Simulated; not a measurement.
# LiB6: one candidate of a structure search, part 2 of 2

Aim: relax a trial structure of LiB6 and see where it ends.

DFT PBE+D3(BJ), scalar-relativistic, plane waves, PAW.

## Step 4: Full relaxation

The end of the coarse run is made exact in the group found at a tolerance of 0.06 Å and reduced to its primitive cell.

input.yaml

```yaml
crystal:
  lattice:
    - [5.2804846126, 0.0, 0.0]
    - [-2.6402423063, 4.5730338188, 0.0]
    - [0.0, 0.0, 4.2777734079]
  atoms:
    - { symbol: Li, position: [0.6666666667, 0.3333333333, 0.25] }
    - { symbol: Li, position: [0.3333333333, 0.6666666667, 0.75] }
    - { symbol: B, position: [0.0, 0.3277305982, 0.0] }
    - { symbol: B, position: [0.6722694018, 0.6722694018, 0.0] }
    - { symbol: B, position: [0.3277305982, 0.0, 0.0] }
    - { symbol: B, position: [0.3277305982, 0.3277305982, 0.0] }
    - { symbol: B, position: [0.0, 0.6722694018, 0.0] }
    - { symbol: B, position: [0.6722694018, 0.0, 0.0] }
    - { symbol: B, position: [0.3277305982, 0.3277305982, 0.5] }
    - { symbol: B, position: [0.0, 0.6722694018, 0.5] }
    - { symbol: B, position: [0.6722694018, 0.0, 0.5] }
    - { symbol: B, position: [0.0, 0.3277305982, 0.5] }
    - { symbol: B, position: [0.6722694018, 0.6722694018, 0.5] }
    - { symbol: B, position: [0.3277305982, 0.0, 0.5] }
basis:
  ecutwfc: 420
kpoints:
  mp_grid: { grid: [12, 12, 10] }
hamiltonian:
  xc: pbe
  dispersion: d3bj
scf:
  occupations: { method: gaussian, width: 0.1 }
output:
  forces: true
  stress: true
  eigenvalues: true
  write_density: true
  write_potential: true
  elf: true
  volumetric_format: npy
relax:
  adjacent_minimum: "off"
  f_tol: 0.01
  max_steps: 80
  cell: { stress_tol: 0.05 }
```

Started as:

```sh
$ dft run input.yaml --threads 1 --pin off --max-ram 2560MiB --backend cpu --events-out ev --progress --plain --runs-dir out
```

What it wrote:

```text
Warning: RAYON_NUM_THREADS=1 ignored (pool sized by the plan → 1); use --threads N
Engine: dft, aarch64-unknown-linux-gnu
Pseudopotentials: kind: paw
Pseudopotential: Li, paw, valence charge 3, recommended cutoff 420 eV (normal), Li.paw
Pseudopotential: B, paw, valence charge 3, recommended cutoff 420 eV (normal), B.paw
Functional definition: PBE
  parameter kappa = 0.804
  parameter beta = 0.06672455060314922
  exchange = pbe_x(kappa = kappa, mu = beta*pi^2/3)
  correlation = pbe_c(beta = beta)
Crystal: 14 atoms, lattice volume = 103.299 Å³
Basis set: ecut = 420 eV, 2025 PW (Γ), exchange–correlation on 72×72×60 points (8 copies of the dense FFT grid, shifted against one another)
Bands: 35, of which v1, the nominal top of the filled ones, is band 21 counted from 1 (20 counted from 0)
Symmetry: 24 space group operations
Space group: P63/mmc (ITA 194), of the structure as read, at distance tolerance 4.7e-5 Å
k-points: 114 of 1440
Non-local potential: Li, projectors of the file, l = 0: 3, l = 1: 2, l = 2: 1
Non-local potential: B, projectors of the file, l = 0: 2, l = 1: 2, l = 2: 1
PAW form: soft (Blöchl's): semilocal exchange-correlation on the pseudo side does not see the compensation charge
PAW one-centre angular grid: Li, 110 points (default); XC on 64 Gauss nodes
PAW one-centre angular grid: B, 110 points (default); XC on 64 Gauss nodes
Initial density: superposition of atomic densities (neutral atoms: chi_scale 0, normalization atom), corrected by the library's trained network
Initial wavefunctions: pseudopotential atomic-orbital guess
Functional: x = pbe(κ = 0.804, μ = 0.2195149727645171), c = pbe(β = 0.06672455060314922)
SCF iter   1: F=—  HF=-2275.814672 eV  |F-HF|=—  |Δ(HF+E_count)|=         —  Δρ=4.64e-3  dr2=1.70e-2  ethr=1.77e-3  ⟨swp⟩=5.9  Hψ=18341  notcnv=0  defer=240
preconditioner: auto → Kerker (q_TF=auto, 2.348 Å⁻¹)  [metal: Δε(μ)=0.005 eV  Ē_g=10.612 eV  σ=0.100 eV  W_gap=0.03  n_scr=20 (ndim 8)  ℏωp=22.5 eV  f_vac=0.000  D(μ)=3.35/eV (n_scr^D=26)]
SCF iter   2: F=—  HF=-2275.812594 eV  |F-HF|=—  |Δ(HF+E_count)|=   2.08e-3  Δρ=2.71e-3  dr2=6.14e-3  ethr=4.06e-5  ⟨swp⟩=1.0  Hψ=4910  notcnv=0  defer=301
SCF iter   3: F=—  HF=-2275.811334 eV  |F-HF|=—  |Δ(HF+E_count)|=   1.26e-3  Δρ=2.55e-4  dr2=8.04e-5  ethr=1.46e-5  ⟨swp⟩=2.5  Hψ=5412  notcnv=0  defer=301
SCF iter   4: F=—  HF=-2275.811385 eV  |F-HF|=—  |Δ(HF+E_count)|=   5.06e-5  Δρ=5.74e-5  dr2=6.11e-6  ethr=1.92e-7  ⟨swp⟩=2.0  Hψ=5554  notcnv=0  defer=301
SCF iter   5: F=—  HF=-2275.811386 eV  |F-HF|=—  |Δ(HF+E_count)|=   5.68e-7  Δρ=1.69e-5  dr2=4.07e-7  ethr=1.45e-8  ⟨swp⟩=2.4  Hψ=5767  notcnv=0  defer=301
SCF iter   6: F=-2275.811386 eV  HF=-2275.811386 eV  |F-HF|=1.14e-9  |Δ(HF+E_count)|=   2.65e-7  Δρ=3.51e-6  dr2=2.23e-8  ethr=2.38e-10  ⟨swp⟩=16.5  Hψ=27265  notcnv=0
SCF 1 converged in 6 iterations: F = -2275.811386 eV  dr2 = 2.23e-8
relax step   1: F+E_penalty+E_count = -2275.81138590 eV  Δ(F+E_penalty+E_count) = +0.000e0 eV  max|allowed force component| = 1.658e-2 eV/Å  Δτ_max = 0.0000 Å  P = -0.206 GPa  Ω = 103.299 Å³  (6 SCF iters, dr2 threshold 1.00e-7 eV, accepted)
Crystal: 14 atoms, lattice volume = 103.227 Å³
Initial density: handed on by an earlier stage of this run
Initial wavefunctions: those handed on with the density
iter 1 solved again at ethr=7.23e-8 eV; its pass at ethr=3.10e-3 eV (dr2=3.04e-5 eV) is discarded
SCF iter   1: F=—  HF=-2275.811610 eV  |F-HF|=—  |Δ(HF+E_count)|=         —  Δρ=1.33e-4  dr2=2.99e-5  ethr=7.23e-8  ⟨swp⟩=1.5  Hψ=12974  notcnv=0
preconditioner: auto → Kerker (q_TF=auto, 2.349 Å⁻¹)  [metal: Δε(μ)=0.001 eV  Ē_g=10.610 eV  σ=0.100 eV  W_gap=0.01  n_scr=20 (ndim 8)  ℏωp=22.5 eV  f_vac=0.000  D(μ)=3.32/eV (n_scr^D=26)]
SCF iter   2: F=—  HF=-2275.811660 eV  |F-HF|=—  |Δ(HF+E_count)|=   5.06e-5  Δρ=7.20e-5  dr2=9.86e-6  ethr=7.11e-8  ⟨swp⟩=1.0  Hψ=3990  notcnv=0
SCF iter   3: F=—  HF=-2275.811657 eV  |F-HF|=—  |Δ(HF+E_count)|=   2.90e-6  Δρ=1.23e-5  dr2=2.42e-7  ethr=2.35e-8  ⟨swp⟩=2.1  Hψ=5127  notcnv=0
iter 4 did not close the SCF: its close was put off for the readings that it lacked (scf_convergence_deferred on its scf_iter line)
SCF iter   4: F=-2275.811657 eV  HF=-2275.811657 eV  |F-HF|=3.67e-9  |Δ(HF+E_count)|=   8.45e-9  Δρ=2.05e-6  dr2=4.65e-9  ethr=5.77e-10  ⟨swp⟩=2.7  Hψ=6202  notcnv=0
iter 5 did not close the SCF: its close was put off for the readings that it lacked (scf_convergence_deferred on its scf_iter line)
SCF iter   5: F=-2275.811658 eV  HF=-2275.811658 eV  |F-HF|=4.69e-10  |Δ(HF+E_count)|=   4.63e-9  Δρ=6.22e-7  dr2=3.52e-10  ethr=1.11e-11  ⟨swp⟩=2.0  Hψ=6004  notcnv=0
SCF iter   6: F=-2275.811658 eV  HF=-2275.811658 eV  |F-HF|=5.00e-12  |Δ(HF+E_count)|=  5.72e-10  Δρ=8.26e-8  dr2=9.34e-12  ethr=1.00e-12  ⟨swp⟩=5.1  Hψ=18626  notcnv=0
SCF 2 converged in 6 iterations: F = -2275.811658 eV  dr2 = 9.34e-12
relax step   2: F+E_penalty+E_count = -2275.81165750 eV  Δ(F+E_penalty+E_count) = -2.716e-4 eV  max|allowed force component| = 1.102e-2 eV/Å  Δτ_max = 0.0003 Å  P = -0.119 GPa  Ω = 103.227 Å³  energy of the carried Pulay correction = +1.326e-4 eV  (6 SCF iters, dr2 threshold 2.36e-7 eV, accepted)
Crystal: 14 atoms, lattice volume = 103.130 Å³
iter 1 solved again at ethr=2.48e-7 eV; its pass at ethr=3.10e-3 eV (dr2=1.04e-4 eV) is discarded
SCF iter   1: F=—  HF=-2275.811893 eV  |F-HF|=—  |Δ(HF+E_count)|=         —  Δρ=2.57e-4  dr2=1.04e-4  ethr=2.48e-7  ⟨swp⟩=1.2  Hψ=12698  notcnv=0
preconditioner: auto → Kerker (q_TF=auto, 2.349 Å⁻¹)  [metal: Δε(μ)=0.004 eV  Ē_g=10.616 eV  σ=0.100 eV  W_gap=0.02  n_scr=20 (ndim 8)  ℏωp=22.5 eV  f_vac=0.000  D(μ)=3.31/eV (n_scr^D=26)]
SCF iter   2: F=—  HF=-2275.811872 eV  |F-HF|=—  |Δ(HF+E_count)|=   2.05e-5  Δρ=1.36e-4  dr2=3.21e-5  ethr=2.47e-7  ⟨swp⟩=1.0  Hψ=3990  notcnv=0
SCF iter   3: F=—  HF=-2275.811918 eV  |F-HF|=—  |Δ(HF+E_count)|=   4.63e-5  Δρ=1.82e-5  dr2=5.35e-7  ethr=7.64e-8  ⟨swp⟩=2.1  Hψ=5127  notcnv=0
iter 4 did not close the SCF: its close was put off for the readings that it lacked (scf_convergence_deferred on its scf_iter line)
SCF iter   4: F=-2275.811918 eV  HF=-2275.811918 eV  |F-HF|=7.81e-9  |Δ(HF+E_count)|=   6.09e-9  Δρ=3.33e-6  dr2=1.60e-8  ethr=1.27e-9  ⟨swp⟩=2.6  Hψ=6042  notcnv=0
iter 5 did not close the SCF: its close was put off for the readings that it lacked (scf_convergence_deferred on its scf_iter line)
SCF iter   5: F=-2275.811918 eV  HF=-2275.811918 eV  |F-HF|=1.19e-9  |Δ(HF+E_count)|=   1.13e-8  Δρ=9.74e-7  dr2=8.05e-10  ethr=3.80e-11  ⟨swp⟩=2.0  Hψ=6047  notcnv=0
SCF iter   6: F=-2275.811918 eV  HF=-2275.811918 eV  |F-HF|=1.96e-11  |Δ(HF+E_count)|=   1.41e-9  Δρ=1.29e-7  dr2=2.02e-11  ethr=1.92e-12  ⟨swp⟩=5.4  Hψ=19626  notcnv=0
SCF 3 converged in 6 iterations: F = -2275.811918 eV  dr2 = 2.02e-11
relax step   3: F+E_penalty+E_count = -2275.81191837 eV  Δ(F+E_penalty+E_count) = -2.609e-4 eV  max|allowed force component| = 7.898e-4 eV/Å  Δτ_max = 0.0006 Å  P = -0.010 GPa  Ω = 103.130 Å³  energy of the carried Pulay correction = +3.101e-4 eV  (6 SCF iters, accepted)
Initial wavefunctions: pseudopotential atomic-orbital guess (no wavefunctions were taken with the density)
iter 1 solved again at ethr=2.37e-8 eV; its pass at ethr=3.10e-3 eV (dr2=9.94e-6 eV) is discarded
SCF iter   1: F=—  HF=-2275.811582 eV  |F-HF|=—  |Δ(HF+E_count)|=         —  Δρ=5.42e-6  dr2=3.12e-9  ethr=2.37e-8  ⟨swp⟩=3.5  Hψ=30435  notcnv=0  defer=1
preconditioner: auto → Kerker (q_TF=auto, 2.349 Å⁻¹)  [metal: Δε(μ)=0.004 eV  Ē_g=10.617 eV  σ=0.100 eV  W_gap=0.02  n_scr=20 (ndim 8)  ℏωp=22.5 eV  f_vac=0.000  D(μ)=3.32/eV (n_scr^D=26)]
SCF iter   2: F=—  HF=-2275.811639 eV  |F-HF|=—  |Δ(HF+E_count)|=   5.74e-5  Δρ=2.79e-6  dr2=8.32e-10  ethr=7.42e-12  ⟨swp⟩=2.8  Hψ=7105  notcnv=0  defer=1
iter 3 did not close the SCF: its close was put off for the readings that it lacked (scf_convergence_deferred on its scf_iter line)
SCF iter   3: F=-2275.811639 eV  HF=-2275.811639 eV  |F-HF|=6.28e-11  |Δ(HF+E_count)|=   6.36e-9  Δρ=3.55e-7  dr2=2.33e-11  ethr=1.98e-12  ⟨swp⟩=2.3  Hψ=6304  notcnv=0  defer=1
iter 4 did not close the SCF: its close was put off for the readings that it lacked (scf_convergence_deferred on its scf_iter line)
SCF iter   4: F=-2275.811639 eV  HF=-2275.811639 eV  |F-HF|=4.55e-12  |Δ(HF+E_count)|=  6.23e-11  Δρ=1.25e-7  dr2=5.17e-12  ethr=1.00e-12  ⟨swp⟩=1.0  Hψ=3959  notcnv=0  defer=1
iter 5 did not close the SCF: its close was put off for the readings that it lacked (scf_convergence_deferred on its scf_iter line)
SCF iter   5: F=-2275.811639 eV  HF=-2275.811639 eV  |F-HF|=0.00e0  |Δ(HF+E_count)|=  5.91e-12  Δρ=1.11e-8  dr2=1.60e-13  ethr=1.00e-12  ⟨swp⟩=1.0  Hψ=3959  notcnv=0  defer=1
iter 6 did not close the SCF: its close was put off for the readings that it lacked (scf_convergence_deferred on its scf_iter line)
SCF iter   6: F=-2275.811639 eV  HF=-2275.811639 eV  |F-HF|=4.55e-13  |Δ(HF+E_count)|=  4.55e-13  Δρ=5.68e-9  dr2=3.05e-14  ethr=1.00e-12  ⟨swp⟩=1.0  Hψ=3959  notcnv=0  defer=1
SCF iter   7: F=-2275.811639 eV  HF=-2275.811639 eV  |F-HF|=9.09e-13  |Δ(HF+E_count)|=  4.55e-13  Δρ=3.25e-9  dr2=3.50e-15  ethr=1.00e-12  ⟨swp⟩=5.4  Hψ=12794  notcnv=0
SCF 4 converged in 7 iterations: F = -2275.811639 eV  dr2 = 3.50e-15
relax step   4: F+E_penalty+E_count = -2275.81163928 eV  Δ(F+E_penalty+E_count) = +2.791e-4 eV  max|allowed force component| = 7.965e-4 eV/Å  Δτ_max = 0.0000 Å  P = -0.014 GPa  Ω = 103.130 Å³  stress off target by 3.05e-2 GPa  SCF on the basis re-selected at this cell (its energy is not comparable with the rows above)  (7 SCF iters)
basis re-selected at this cell: Δ(F+E_penalty+E_count) = +2.791e-4 eV, ΔP = -0.004 GPa vs the last step (what re-selecting the basis moved, of the pressure what is left beyond the Pulay correction that the steps carried, after the strain that the cell walked since its last selection, with what the two solves' SCF thresholds leave and, on support functions, any second-order correction that the steps lacked; it is no measure of the basis error at this ecutwfc). This SCF's stress stands 3.05e-2 GPa from its target on what of the cell is left free (relax.cell.stress_tol is 5.00e-2 GPa) and its largest allowed force component is 7.97e-4 eV/Å (relax.f_tol is 1.00e-2 eV/Å): within both
SCF converged after 7 iterations
Free energy (F): -2275.811639 eV
Harris-Foulkes:  -2275.811639 eV  (|F-HF|=9.09e-13)
Internal energy: -2275.795055 eV  (E = F + TS)
E sigma→0 (E₀):  -2275.803347 eV
Entropy (-TS):   -0.016585 eV (-1.185 meV/atom)
Fermi energy:    8.126490 eV
--- Per-component energies (eV) ---
  E_band       = -38.451391
  E_kinetic    = 614.241951
  E_local      = -422.016948  (includes V_loc(G=0)·N_el)
  E_nonlocal   = 83.096479
  E_hartree    = 112.841224
  E_xc         = -404.416767
  E_vxc        = -482.007157  (∫ρ·V_xc dr)
  E_paw        = -985.332318  (= ΣΔE_a)
  E_vpaw       = -57.448186  (= ΣTr[D̂ρ^β])
  E_aug_tail   = 0.000022  (compensation charges beyond the density's cutoff)
  E_ewald      = -1271.016665
  E_disp       = -3.192033  (pairwise vdW)
  E_smearing   = -0.016585  (= −TS)
  E_closure    = 0.000000  (closes the sum)
  Σ components = -2275.811639   (vs F -2275.811639, Δ=0.00e0)
--- Forces (eV/Å), atoms counted from 1 ---
  atom   1  Li     0.00000000     0.00000000     0.00000000
  atom   2  Li    -0.00000000    -0.00000000     0.00000000
  atom   3  B      0.00039826    -0.00068980    -0.00000000
  atom   4  B      0.00039826     0.00068980    -0.00000000
  atom   5  B     -0.00079652    -0.00000000    -0.00000000
  atom   6  B     -0.00039826    -0.00068980     0.00000000
  atom   7  B     -0.00039826     0.00068980     0.00000000
  atom   8  B      0.00079652     0.00000000     0.00000000
  atom   9  B     -0.00039826    -0.00068980     0.00000000
  atom  10  B     -0.00039826     0.00068980     0.00000000
  atom  11  B      0.00079652     0.00000000     0.00000000
  atom  12  B      0.00039826    -0.00068980    -0.00000000
  atom  13  B      0.00039826     0.00068980    -0.00000000
  atom  14  B     -0.00079652     0.00000000    -0.00000000
  max |Σ_I F_I| component: 2.54e-17 eV/Å
--- Stress (GPa, compression-positive) ---
       -0.006089      -0.000000      -0.000000
       -0.000000      -0.006089       0.000000
       -0.000000       0.000000      -0.030527
  P = ⅓ Tr σ = -0.0142 GPa (-0.142 kbar)
--- Band table (eV; the first three rows and the last of 114) ---
  k-point 0: bands = ["-36.2824", "-36.2789", "-5.2969", "-0.9905", "-0.9905", "-0.7743", "-0.7743", "0.8290", "1.3062", "1.9369", "2.1245", "5.1290", "5.1463", "5.1463", "5.2564", "5.2564", "5.6584", "5.6584", "5.6626", "5.6626", "5.8008", "7.2832", "7.2832", "10.5232", "10.5232", "13.4113", "13.4113", "13.8081", "14.4244", "15.9702", "16.5906", "16.6165", "17.7963", "17.7963", "17.8669"]
  k-point 1: bands = ["-36.2823", "-36.2790", "-5.2341", "-0.9262", "-0.9262", "-0.7118", "-0.7118", "-0.1689", "1.9970", "2.1707", "2.4312", "4.1971", "4.1971", "4.2919", "4.2919", "5.0199", "5.6508", "6.7103", "6.7103", "6.7197", "6.7197", "7.3603", "7.3603", "10.4078", "10.4078", "13.4799", "13.4799", "13.8237", "14.4102", "15.9869", "16.2606", "16.8696", "17.5411", "17.5411", "17.6439"]
  k-point 2: bands = ["-36.2820", "-36.2792", "-5.0455", "-1.2443", "-0.7341", "-0.7341", "-0.5251", "-0.5251", "2.1748", "2.3179", "3.1446", "3.1446", "3.2609", "3.2609", "3.8604", "4.7241", "5.2701", "7.4605", "7.4605", "8.0917", "8.0917", "8.1296", "8.1296", "10.0909", "10.0909", "13.6842", "13.6842", "13.8695", "14.3688", "14.5437", "16.7658", "16.7658", "17.0249", "17.0249", "17.0670"]
  k-point 113: bands = ["-36.2805", "-36.2805", "-2.2255", "-2.2255", "-2.1722", "-2.1722", "-1.7550", "-1.7550", "2.8966", "2.8966", "3.2639", "3.2639", "3.5374", "3.5374", "6.1674", "6.1674", "6.5441", "6.5441", "6.8253", "6.8253", "10.0041", "10.0041", "10.4049", "10.4049", "10.6040", "10.6040", "12.9510", "12.9510", "12.9629", "12.9629", "13.2659", "13.2659", "16.8535", "16.8535", "16.8832"]
--- Relaxed structure (3 steps of the walk, 3 accepted, 1 SCFs on fresh bases) ---
  F+E_penalty+E_count = -2275.81163928 eV   max|allowed force component| = 7.965e-4 eV/Å   (the final SCF, on the basis selected at the relaxed cell)
  cell:  # Å, volume = 103.1298 Å³
    - [5.279401340091013, 2.3119458984669422e-33, 1.4003465136594822e-19]
    - [-2.6397006700455066, 4.572095677292427, -7.001732568297374e-20]
    - [1.1344347190572305e-19, 3.511744687234018e-34, 4.272520130060328]
  atoms:
    - { symbol: Li, position: [0.6666666666666669, 0.3333333333333334, 0.25000000000000006] }
    - { symbol: Li, position: [0.3333333333333334, 0.6666666666666669, 0.7500000000000002] }
    - { symbol: B, position: [5.551115123125783e-17, 0.32788586557452226, 1.773230522466385e-21] }
    - { symbol: B, position: [0.6721141344254778, 0.672114134425478, 1.7732305224665067e-21] }
    - { symbol: B, position: [0.32788586557452215, -4.657045898183671e-21, -3.54646104493311e-21] }
    - { symbol: B, position: [0.3278858655745222, 0.32788586557452226, -1.773230522466521e-21] }
    - { symbol: B, position: [1.1102230246251565e-16, 0.672114134425478, -1.7732305224663834e-21] }
    - { symbol: B, position: [0.6721141344254777, -4.6570458981836925e-21, 3.5464610449330346e-21] }
    - { symbol: B, position: [0.3278858655745222, 0.32788586557452226, 0.5000000000000001] }
    - { symbol: B, position: [1.1101155849131533e-16, 0.672114134425478, 0.5000000000000001] }
    - { symbol: B, position: [0.6721141344254777, -4.6570458981837e-21, 0.5000000000000001] }
    - { symbol: B, position: [5.5500407260057506e-17, 0.32788586557452226, 0.5000000000000001] }
    - { symbol: B, position: [0.6721141344254778, 0.672114134425478, 0.5000000000000001] }
    - { symbol: B, position: [0.32788586557452215, -4.657045898183678e-21, 0.5000000000000001] }
```

Run time: 3.7 min. Hardware: 1 thread of Arm Neoverse N1, shared host; peak memory 0.58 GiB.

The steps of the relaxation:

| step | energy from step 1 (eV/cell) | largest force component (eV/Å) | pressure (GPa) | volume (Å³) |
| --- | --- | --- | --- | --- |
| 1 | 0.0000 | 0.0166 | -0.21 | 103.30 |
| 2 | -0.0003 | 0.0110 | -0.12 | 103.23 |
| 3 | -0.0005 | 0.0008 | -0.01 | 103.13 |
| 4 | -0.0003 | 0.0008 | -0.01 | 103.13 |

Step 1 is the start. Step 4 repeats the geometry before it on a plane-wave basis chosen anew for that cell, so its energy need not be comparable with the rows above.

|  | before | after | change |
| --- | --- | --- | --- |
| a (Å) | 5.280 | 5.279 | 0.0 % |
| b (Å) | 5.280 | 5.279 | 0.0 % |
| c (Å) | 4.278 | 4.273 | -0.1 % |
| volume (Å³/atom) | 7.38 | 7.37 | -0.2 % |
| shortest distance (Å) | 1.731 | 1.731 | 0.0 % |
| space group (0.01 Å) | P6_3/mmc | P6_3/mmc | same |

Forces and stress were held to the start's 24 operations: a distortion of lower symmetry was not tested.

Density in a lattice plane of the grid's cell (edges 5.28 and 4.27 Å, at 0.328 of the third edge), which holds Li and B.

Ten even steps from ' ' (0.04 e/Å³) to '@' (8.53 e/Å³):
```
                                                
                                                
                                                
                                                
                                                
                                                
                                                
      ......                                    
                                                
                                ..              
                            ..==++--..          
                            ::##@@**::          
                            ..==++--..          
                                ..              
                                                
      ......                                    
```
Columns run along the first of these edges and rows up along the second, over one cell in 24 and 16 even steps from the bottom left corner. Atoms in the plane (fractional): Li at (0.67, 0.25), B at (0.00, 0.00), B at (0.33, 1.00), B at (0.33, 0.50), B at (0.00, 0.50).

ELF in the same plane.

Ten even steps from '0' (0.01) to '9' (0.94):
```
016999510146531000245531
236887632345421000124543
455555554443210000012344
444444444432100000001234
455555554443210000012344
236887632345421000124543
016999510146531000245531
006999500046642000246630
016999510146531000136641
236887532355410121014553
445555544543102796202445
444444444442104999301344
445555544543102796202445
236887532355410121014553
016999510146531000136641
006999500046642000246630
```
Columns run along the first of these edges and rows up along the second, over one cell in 24 and 16 even steps from the bottom left corner. Atoms in the plane (fractional): Li at (0.67, 0.25), B at (0.00, 0.00), B at (0.33, 1.00), B at (0.33, 0.50), B at (0.00, 0.50).

Both are smooth fields of the valence electrons: close to the nuclei they are not physical.

The highest ELF values outside the cores: 0.94 on the B–B line, 0.8 Å from B.

## Step 5: Outcome

What follows sums up all 2 parts. Changes of volume or cell count from the first structure of part 1.

```
                              quantity                                                                       value
symmetry at the end (tolerance 0.05 Å)                                              space group P6_3/mmc (No. 194)
                     conventional cell  a = 5.279 Å, b = 5.279 Å, c = 4.273 Å, α = 90.00°, β = 90.00°, γ = 120.00°
                                volume                                                                7.37 Å³/atom
              energy over the elements                                                               +0.53 eV/atom
                       gap on the mesh                                                                none (metal)
```

What this shows: The symmetry goes from space group P6_3/m (No. 176) to space group P6_3/mmc (No. 194), and the volume per atom grows by 11.0 % from the first guess. With a positive formation energy it can't be a ground state. No finished test with a distortion of lower symmetry is shown, so the end may be a saddle point.
